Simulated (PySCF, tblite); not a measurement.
**C₃H₈B₂F₃N: geometry, infrared bands and NMR shifts**

Wanted: the infrared bands and NMR shifts of C₃H₈B₂F₃N (`BNBCCC(F)(F)F`), by calculation.

The runs use tblite 0.8.0 and PySCF 2.14.0, with density-fitted response routines of our own; the level of theory stands in each step. All values are computed, except where a source is named. Atoms are numbered from 0 throughout.

## Step 1: The molecule as given

17 atoms, charge 0, multiplicity 1; geometry from: force field or distance geometry start.

Bonds of the start (Å): B0–N1 1.52, N1–B2 1.51, B2–C3 1.60, C3–C4 1.53, C4–C5 1.54, C5–F6 1.37, C5–F7 1.41, C5–F8 1.38, B0–H9 1.16, B0–H10 1.19, N1–H11 1.06, B2–H12 1.18, C3–H13 1.11, C3–H14 1.10, C4–H15 1.12, C4–H16 1.11.

## Step 2: Geometry optimisation with GFN2-xTB

The job: settings as JSON, then the geometry in Å.

```
{"job": {"kind": "relax", "xc": "GFN2-xTB", "basis": "xTB"}, "charge": 0, "multiplicity": 1}
B      2.976600     0.782900     0.063900
N      2.196700    -0.445700     0.500800
B      1.192600    -0.723600    -0.588700
C     -0.180000     0.081900    -0.467700
C     -1.271100    -0.720800     0.238700
C     -2.476300     0.231800     0.243200
F     -2.867600     0.609900    -1.010300
F     -2.106700     1.363700     1.000200
F     -3.453300    -0.401100     0.985500
H      3.896300     0.628200    -0.621800
H      2.332600     1.772800    -0.069000
H      1.624000    -0.244700     1.372500
H      1.241400    -1.694700    -1.251300
H     -0.055100     1.016800     0.125200
H     -0.567400     0.406300    -1.445100
H     -0.989900    -1.022200     1.277300
H     -1.499800    -1.629500    -0.363300
```

The run is started by

```bash
> OMP_NUM_THREADS=1 python probes_run.py task.json out
```

One launch serves the whole session: the jobs run in the order shown.

What it wrote:

```text
step      E/eV     max force
  0    -818.41979    2.216
  1    -818.77774    1.498
  2    -819.05038    1.128
  3    -819.11404    0.750
  4    -819.21347    0.683
  5    -819.26260    0.722
  6    -819.34441    0.739
  7    -819.39726    0.841
  8    -819.47139    0.934
  9    -819.53939    0.955
 10    -819.63918    0.794
 11    -819.73828    0.741
 12    -819.82385    0.833
 13    -819.89809    0.833
 14    -819.97340    0.770
 15    -820.04878    0.660
 16    -820.10788    0.578
 17    -820.15778    0.581
 18    -820.20195    0.578
 19    -820.23756    0.599
 20    -820.25300    0.951
 21    -820.29050    0.358
 22    -820.31407    0.289
 23    -820.34733    0.441
 24    -820.38038    0.532
 25    -820.40419    0.570
 26    -820.42476    0.385
 27    -820.43896    0.315
 28    -820.45583    0.286
 29    -820.46274    0.223
 30    -820.46902    0.203
 31    -820.47424    0.240
 32    -820.48187    0.264
 33    -820.49112    0.257
 34    -820.50066    0.218
 35    -820.50860    0.223
 36    -820.51599    0.227
 37    -820.52632    0.283
 38    -820.54089    0.369
 39    -820.55886    0.343
 40    -820.57461    0.297
 41    -820.59059    0.331
 42    -820.60338    0.403
 43    -820.61972    0.323
 44    -820.63442    0.256
 45    -820.65033    0.287
 46    -820.66098    0.283
 47    -820.67484    0.299
 48    -820.68252    0.325
 49    -820.69013    0.254
 50    -820.69617    0.202
 51    -820.70367    0.227
 52    -820.70610    0.169
 53    -820.70848    0.149
 54    -820.71207    0.122
 55    -820.71587    0.180
 56    -820.71983    0.133
 57    -820.72235    0.109
 58    -820.72417    0.114
 59    -820.72628    0.114
 60    -820.72906    0.120
 61    -820.73163    0.209
 62    -820.73386    0.130
 63    -820.73542    0.106
 64    -820.73682    0.089
 65    -820.73833    0.080
 66    -820.73957    0.086
 67    -820.74042    0.067
 68    -820.74111    0.054
 69    -820.74172    0.050
 70    -820.74214    0.040
 71    -820.74236    0.045
 72    -820.74252    0.044
 73    -820.74274    0.042
 74    -820.74309    0.042
 75    -820.74341    0.051
 76    -820.74371    0.050
 77    -820.74403    0.041
 78    -820.74443    0.039
 79    -820.74486    0.047
 80    -820.74524    0.059
 81    -820.74563    0.063
 82    -820.74615    0.056
 83    -820.74685    0.058
 84    -820.74752    0.054
 85    -820.74799    0.058
 86    -820.74835    0.053
 87    -820.74879    0.049
 88    -820.74940    0.051
 89    -820.74999    0.044
 90    -820.75033    0.032
 91    -820.75053    0.030
 92    -820.75070    0.030
 93    -820.75096    0.034
 94    -820.75120    0.032
 95    -820.75136    0.028
 96    -820.75148    0.024
 97    -820.75161    0.026
 98    -820.75175    0.032
 99    -820.75188    0.031
100    -820.75202    0.026
101    -820.75218    0.028
102    -820.75234    0.028
103    -820.75251    0.033
104    -820.75269    0.039
105    -820.75290    0.034
106    -820.75314    0.034
107    -820.75342    0.038
108    -820.75372    0.049
109    -820.75407    0.056
110    -820.75454    0.050
111    -820.75505    0.049
112    -820.75548    0.057
113    -820.75591    0.055
114    -820.75647    0.058
115    -820.75736    0.094
116    -820.75871    0.111
117    -820.76008    0.092
118    -820.76103    0.063
119    -820.76158    0.055
120    -820.76199    0.061
121    -820.76237    0.058
122    -820.76294    0.043
123    -820.76343    0.046
124    -820.76398    0.081
125    -820.76459    0.089
126    -820.76546    0.096
127    -820.76651    0.092
128    -820.76738    0.073
129    -820.76741    0.141
130    -820.76884    0.053
131    -820.76936    0.038
132    -820.76984    0.035
133    -820.77011    0.033
134    -820.77030    0.032
135    -820.77046    0.027
136    -820.77066    0.031
137    -820.77084    0.025
138    -820.77099    0.030
139    -820.77110    0.026
140    -820.77120    0.025
141    -820.77130    0.021
142    -820.77143    0.025
143    -820.77157    0.023
144    -820.77173    0.028
145    -820.77195    0.038
146    -820.77229    0.048
147    -820.77285    0.063
148    -820.77374    0.093
149    -820.77501    0.105
150    -820.77680    0.111
151    -820.77847    0.123
152    -820.77998    0.103
153    -820.78137    0.082
154    -820.78177    0.177
155    -820.78348    0.073
156    -820.78431    0.056
157    -820.78529    0.074
158    -820.78616    0.106
159    -820.78718    0.109
160    -820.78750    0.154
161    -820.78837    0.104
162    -820.78908    0.058
163    -820.78939    0.093
164    -820.79019    0.074
165    -820.79074    0.089
166    -820.79115    0.062
167    -820.79152    0.061
168    -820.79151    0.119
169    -820.79204    0.087
170    -820.79207    0.065
171    -820.79244    0.027
172    -820.79259    0.040
173    -820.79280    0.040
174    -820.79310    0.036
175    -820.79320    0.028
176    -820.79325    0.038
177    -820.79336    0.022
178    -820.79341    0.016
179    -820.79347    0.017
180    -820.79353    0.015
181    -820.79356    0.012
182    -820.79360    0.014
183    -820.79362    0.012
184    -820.79364    0.008
```

Along the way: (not every step is listed)

```csv
step,energy from step 0 (eV),largest force (eV/Å)
0,0.0000,2.2161
1,-0.3579,1.4980
2,-0.6306,1.1278
3,-0.6943,0.7501
4,-0.7937,0.6831
5,-0.8428,0.7218
6,-0.9246,0.7390
7,-0.9775,0.8413
8,-1.0516,0.9336
25,-1.9844,0.5698
42,-2.1836,0.4026
59,-2.3065,0.1136
76,-2.3239,0.0499
93,-2.3312,0.0341
110,-2.3347,0.0500
127,-2.3467,0.0925
144,-2.3519,0.0281
161,-2.3686,0.1037
178,-2.3736,0.0163
179,-2.3737,0.0175
180,-2.3737,0.0154
181,-2.3738,0.0124
182,-2.3738,0.0144
183,-2.3738,0.0122
184,-2.3738,0.0083
```

Distances of close pairs at the start and the end, largest changes first:

```csv
bond,before (Å),after (Å),change (Å)
B0–N1,1.519,1.410,-0.109
N1–B2,1.507,1.409,-0.099
C5–F7,1.411,1.344,-0.067
N1–H11,1.062,1.013,-0.049
C5–F8,1.381,1.345,-0.036
C4–H15,1.117,1.091,-0.026
C5–F6,1.367,1.343,-0.023
C4–H16,1.114,1.091,-0.023
```

The final coordinates are the input of the step that follows.

## Step 3: Infrared spectrum with GFN2-xTB

The job: settings as JSON, then the geometry in Å.

```
{"job": {"kind": "ir", "xc": "GFN2-xTB", "basis": "xTB"}, "charge": 0, "multiplicity": 1}
B      3.566596     0.376295    -0.197104
N      2.181331     0.638895    -0.187434
B      1.118804    -0.269615    -0.013941
C     -0.371830     0.282855    -0.045684
C     -1.454511    -0.774823     0.185190
C     -2.837794    -0.161759     0.147128
F     -3.106709     0.437967    -1.024611
F     -3.015096     0.772449     1.096290
F     -3.808059    -1.074029     0.333178
H      3.933130    -0.723261    -0.053063
H      4.316875     1.262662    -0.349015
H      1.914592     1.606825    -0.322096
H      1.358511    -1.402253     0.147990
H     -0.490716     1.068316     0.706880
H     -0.561507     0.766889    -1.008782
H     -1.334721    -1.249230     1.160327
H     -1.415893    -1.546154    -0.585164
```

What it wrote:

```text
mode    cm-1     km/mol
  1      31.7      0.54
  2      58.5      9.22
  3      85.4      0.16
  4      87.4      4.91
  5     147.5      0.05
  6     195.9      0.39
  7     277.3      3.03
  8     328.7      2.12
  9     338.2      0.44
 10     352.7      0.87
 11     436.0      4.30
 12     475.3      7.83
 13     514.6     18.17
 14     579.5      5.09
 15     588.2     32.83
 16     785.3     82.69
 17     817.8     12.60
 18     862.4    153.02
 19     875.8     38.96
 20     878.5      3.05
 21     911.4    144.75
 22     958.4     50.93
 23    1016.6     88.67
 24    1051.2    150.53
 25    1055.4    160.20
 26    1073.0     27.51
 27    1119.4     12.01
 28    1169.1    156.76
 29    1189.2    203.25
 30    1214.3      8.84
 31    1256.2      2.27
 32    1261.9     16.28
 33    1272.9     82.63
 34    1340.9      6.77
 35    1410.6    620.45
 36    1449.4      7.08
 37    1462.7      9.77
 38    2627.1    150.75
 39    2655.9     63.64
 40    2676.3    187.83
 41    2950.7     21.25
 42    2971.2     18.81
 43    3003.8     15.93
 44    3008.5     12.97
 45    3397.7      3.44
```

Which atoms move in the most intense modes:

```csv
cm⁻¹,km/mol,atoms
862,153.0,"H9 36 %, H10 36 %, B0 26 %"
1051,150.5,"C5 30 %, H12 23 %, F8 11 %, C4 10 %"
1055,160.2,"C5 38 %, H12 11 %"
1169,156.8,"C5 33 %, H16 17 %, H15 17 %, C4 11 %"
1189,203.2,C5 69 %
1411,620.5,"N1 46 %, B2 20 %, H11 15 %, B0 12 %"
2627,150.8,"H10 79 %, H9 16 %"
2676,187.8,"H9 74 %, H10 12 %, B0 10 %"
```

## Step 4: NMR shieldings: PBE0/pcSseg-1

The job, as its differences from that of step 3:

```diff
@@ -1,2 +1,2 @@
-{"job": {"kind": "ir", "xc": "GFN2-xTB", "basis": "xTB"}, "charge": 0, "multiplicity": 1}
+{"job": {"kind": "nmr", "xc": "PBE0", "basis": "pcSseg-1"}, "charge": 0, "multiplicity": 1}
 B      3.566596     0.376295    -0.197104
```

Method: GIAO PBE0/pcSseg-1 NMR shielding, non-relativistic, gas phase.

What it wrote:

```text
coarse grid: 14712 points
cycle   1  E = -522.3728196842  dE =  1.092e+00  |g| = 9.173e-01  |ddm| = 3.467e+00
cycle   2  E = -522.2523782010  dE =  1.204e-01  |g| = 1.309e+00  |ddm| = 1.102e+00
cycle   3  E = -522.5223457146  dE = -2.700e-01  |g| = 7.113e-02  |ddm| = 6.416e-01
cycle   4  E = -522.5232079468  dE = -8.622e-04  |g| = 3.788e-02  |ddm| = 7.995e-02
cycle   5  E = -522.5235276120  dE = -3.197e-04  |g| = 6.538e-03  |ddm| = 3.184e-02
cycle   6  E = -522.5235372974  dE = -9.685e-06  |g| = 1.903e-03  |ddm| = 6.617e-03
final grid: 144824 points
cycle   7  E = -522.5895161526  dE = -6.251e-05  |g| = 8.073e-03  |ddm| = 2.833e-02
cycle   8  E = -522.5895098508  dE =  6.302e-06  |g| = 1.019e-02  |ddm| = 1.395e-02
cycle   9  E = -522.5895316430  dE = -2.179e-05  |g| = 9.026e-04  |ddm| = 7.086e-03
cycle  10  E = -522.5895317817  dE = -1.386e-07  |g| = 2.591e-04  |ddm| = 7.357e-04
cycle  11  E = -522.5895317922  dE = -1.048e-08  |g| = 8.095e-05  |ddm| = 1.919e-04
cycle  12  E = -522.5895317937  dE = -1.510e-09  |g| = 1.605e-05  |ddm| = 6.994e-05
cycle  13  E = -522.5895317937  dE = -4.275e-11  |g| = 6.234e-06  |ddm| = 1.238e-05
converged SCF energy = -522.5895317937

GIAO shielding tensors (ppm)
atom      isotropic    diamagn.    paramagn.     s11        s22        s33       span
  0 B       49.286     192.721    -143.435      4.264     26.137    117.456    113.192
  1 N       73.852     322.689    -248.837    -87.003     74.971    233.587    320.589
  2 B       43.978     194.244    -150.266     -6.871     34.246    104.559    111.429
  3 C      168.537     257.255     -88.718    160.586    165.332    179.692     19.106
  4 C      151.164     249.348     -98.185    131.830    147.203    174.457     42.627
  5 C       49.945     245.211    -195.266     44.392     47.655     57.788     13.396
  6 F      264.394     474.414    -210.020    172.081    271.368    349.733    177.653
  7 F      264.261     474.379    -210.118    171.872    270.422    350.488    178.616
  8 F      251.827     467.968    -216.141    159.980    251.579    343.922    183.942
  9 H       26.190      29.406      -3.216     23.578     26.825     28.167      4.590
 10 H       26.189      28.002      -1.813     24.313     26.716     27.538      3.226
 11 H       24.322      33.015      -8.693     21.071     23.890     28.005      6.934
 12 H       25.927      31.973      -6.046     22.838     25.450     29.492      6.654
 13 H       30.411      34.503      -4.092     24.828     31.533     34.873     10.044
 14 H       30.394      34.377      -3.983     24.846     31.466     34.871     10.024
 15 H       29.403      30.796      -1.392     25.224     28.827     34.158      8.934
 16 H       29.385      30.761      -1.376     25.180     28.800     34.176      8.996
```

Run time: 62 s. Hardware: 1 thread of Intel Xeon at 2.50GHz, shared host; peak memory 0.97 GiB.

The references, computed at this level on geometries of the same kind, shield at (ppm): 1H TMS 31.72, 13C TMS 186.9, 19F CFCl3 170.9, 15N NH3 267.7, 11B BF3·OEt2 100.1. Their shielding less the atom's gives the shift. The references are single molecules in the gas phase, so shifts against H2O, NH3, PH3, H3PO4 or CFCl3 are not on the usual liquid scales and can be off by tens of ppm. Atoms listed in one row are averaged.

```csv
atoms,environment,σ (ppm),δ (ppm),δ scaled to CDCl3
C5,CF3 carbon,49.9,137.0,131.8
C4,sp3 CH2,151.2,35.8,33.0
C3,sp3 CH2 bonded to B,168.5,18.4,16.0
H11,hydrogen on a nitrogen bonded to 2 B,24.32,7.39,–
H12,"hydrogen on a boron bonded to C, N",25.93,5.79,–
"H9, H10",hydrogen on a boron bonded to N,26.19,5.53,–
"H15, H16",hydrogen on an sp3 CH2,29.39,2.32,2.30
"H13, H14",hydrogen on an sp3 CH2 bonded to B,30.40,1.31,1.34
B2,"boron bonded to C, N, H",44.0,56.1,–
B0,"boron bonded to N, 2 H",49.3,50.8,–
N1,"nitrogen bonded to 2 B, H",73.9,193.9,–
"F6, F7, F8",fluorine of a CF3 group,260.2,-89.2,–
```

The scaled column applies a straight-line fit of computed shieldings to shifts measured in CDCl3, and one for carbons that bear F (root-mean-square error 0.16 ppm for H, 1.9 ppm for C).

The run also stored atomic charges by several schemes (e):

```csv
atoms,Mulliken,IAO,Hirshfeld,ESP fit
B0,0.16,0.06,0.15,0.32
N1,-0.49,-0.42,-0.20,-0.53
B2,0.39,0.21,0.19,0.41
C3,-0.53,-0.42,-0.15,-0.11
C4,-0.29,-0.29,-0.09,-0.30
C5,0.79,0.81,0.26,0.63
"F6, F7, F8",-0.28,-0.29,-0.10,-0.22
```

Mayer bond orders: B0–N1 1.23, N1–B2 1.20, B2–C3 0.95, C3–C4 1.03, C4–C5 1.04, C5–F6 0.99, C5–F7 0.99, C5–F8 1.00.

## Step 5: Summary of results

```
                                                                 quantity                             value
                                strongest single infrared mode (GFN2-xTB)             1411 cm⁻¹, 620 km/mol
                                             zero-point energy (GFN2-xTB)                     74.7 kcal/mol
                                   13C shifts against TMS (PBE0/pcSseg-1)             137.0, 35.8, 18.4 ppm
   1H shifts against TMS (PBE0/pcSseg-1, means over atoms taken as alike)  7.39, 5.79, 5.53, 2.32, 1.31 ppm
                              11B shifts against BF3·OEt2 (PBE0/pcSseg-1)                    56.1, 50.8 ppm
                                   15N shifts against NH3 (PBE0/pcSseg-1)                         193.9 ppm
19F shifts against CFCl3 (PBE0/pcSseg-1, means over atoms taken as alike)                         -89.2 ppm
```

**Reading.** Relaxing lowered the energy by 2.374 eV in 184 steps; the close pair that moved most is B0–N1, from 1.519 to 1.410 Å. No mode is imaginary among the 45: a minimum at this level. The strongest single mode, at 1411 cm⁻¹, is spread over several atoms, N1, B2, H11, B0 among them. Unscaled tight-binding wavenumbers are off by several per cent, some by more. Its intensities can rank the bands wrongly. At PBE0/pcSseg-1: The largest span, 321 ppm, is at N1, where the paramagnetic term is -249 ppm.
